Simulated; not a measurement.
# TlAu3: the cost of one run

Method: DFT PBEsol, scalar-relativistic, plane waves, PAW.

1 further run of the same task is left out (set aside as unsound or not needed). Runs told in other sessions of the task aren't counted.

## (1) The starting structure

The structure is cubic, space group Pm-3m (No. 221). Conventional cell: a = 3.974 Å, b = 3.974 Å, c = 3.974 Å, α = 90.00°, β = 90.00°, γ = 90.00°. Around Cu (site symmetry m-3m) lie 12 Au at 2.81 Å. Au (site symmetry 4/mmm) has 4 Cu at 2.81 Å and 8 Au at 2.81 Å in its first shell of neighbours.

As a file:

```
CELL_PARAMETERS angstrom
3.97425 0.00000 0.00000
0.00000 3.97425 0.00000
0.00000 0.00000 3.97425
ATOMIC_POSITIONS crystal
Cu 0.00000 0.00000 0.00000
Au 0.00000 0.50000 0.50000
Au 0.50000 0.00000 0.50000
Au 0.50000 0.50000 0.00000
```

This cell was relaxed beforehand with the same method: volume 15.69 Å³/atom, gap on the mesh none (metal).

## (2) Cu → Tl: the starting cell

TlAu3 starts from the relaxed positions of CuAu3, with all lengths scaled by 1.016, a guess from tabulated radii.

## (3) A first look at the start (TlAu3)

input.yaml reads:

```yaml
crystal:
  lattice:
    - [4.0387032128, 0.0, 0.0]
    - [0.0, 4.0387032128, 0.0]
    - [0.0, 0.0, 4.0387032128]
  atoms:
    - { symbol: Tl, position: [0.0, 0.0, 0.0] }
    - { symbol: Au, position: [0.0, 0.5, 0.5] }
    - { symbol: Au, position: [0.5, 0.0, 0.5] }
    - { symbol: Au, position: [0.5, 0.5, 0.0] }
basis:
  ecutwfc: 420
kpoints:
  mp_grid: { grid: [4, 4, 4] }
hamiltonian:
  xc: pbesol
scf:
  occupations: { method: gaussian, width: 0.1 }
output:
  forces: true
  stress: true
  eigenvalues: true
```

On the command line:

```sh
dft run input.yaml --threads 1 --pin off --max-ram 2560MiB --backend cpu --events-out ev --progress --plain --runs-dir out
```

**Question.** How long does this run take on 1 thread of Arm Neoverse V2, shared host, and how much memory does it need?

About 1.5 s, with a peak of 0.3 GiB.
